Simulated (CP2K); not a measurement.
The system is CsLiCr2Te2S3.

```xyz
9
Lattice="3.6036 0.0000 0.0000 -1.8018 3.1208 0.0000 0.0000 0.0000 19.0665" Properties=species:S:1:pos:R:3 pbc="T T T"
Cs    0.0000    0.0000    7.1307
Li    1.8018    1.0403    0.3064
Cr    0.0000    0.0000   16.5187
Cr    0.0000    2.0805    3.2095
Te    0.0000    2.0805   10.2751
Te    1.8018    1.0403   14.7338
S     0.0000    0.0000    1.9124
S     0.0000    2.0805   17.7166
S     1.8018    1.0403    4.4631
```

The cell was built by a generator and needn't be a form met in nature.

Base run:

```yaml
Program: CP2K 2026.2
Functional: PBEsol
Potentials_or_basis: POTENTIAL_UZH Cs GTH-PBE-q9, Li GTH-PBE-q3, Te GTH-PBE-q6, S GTH-PBE-q6; GTH_POTENTIALS Cr GTH-PBE-q14; TZVP-MOLOPT-PBE-GTH, TZVP-MOLOPT-SR-GTH basis
Density_cutoff: 13606 eV
k_mesh: 9 × 9 × 2
Occupations: fermi-dirac, width 0.05 eV
Spin: collinear spin, ferromagnetic start
Starting_moments: "[0.0, 0.0, 3.0, 3.0, 0.0, 0.0, 0.0, 0.0, 0.0] μB"
```

Its results: pressure -1.6 GPa; site moments Cs +0.01; Li -0.01; Cr +3.20, +3.35; Te -0.01, -0.36; S -0.17, -0.18, -0.19 μB; largest force 0.197 eV/Å.

**Question.** The run is repeated on the same cell with these changes: functional from PBEsol to LDA. What comes out?

**Answer.** Pressure -3.2 GPa; site moments Cs +0.00; Li -0.01; Cr +3.11, +3.28; Te -0.01, -0.33; S -0.13, -0.16 μB; largest force 0.376 eV/Å.

LDA binds more tightly than PBEsol, so the same cell stands under less pressure.

Caveats: the potentials were made for another functional, which shifts forces and pressure; the basis of atomic orbitals isn't converged, which shifts pressures, moduli and gaps; only a ferromagnetic start was run, and an antiferromagnetic order may lie lower in energy.

Wall-clock times with 9 atoms in the input: LDA band structure, 2.5 min; PBEsol band structure, 3.8 min. They ran on 6 MPI ranks of Intel Xeon 6975P-C (Granite Rapids). Launch command: `OMP_NUM_THREADS=1 mpirun -n 6 cp2k.psmp -i cslicr2te2s3_bands.inp -o cslicr2te2s3_bands.out`. Each time covers all that its run computed. The hosts were shared with other jobs, which can slow a run.
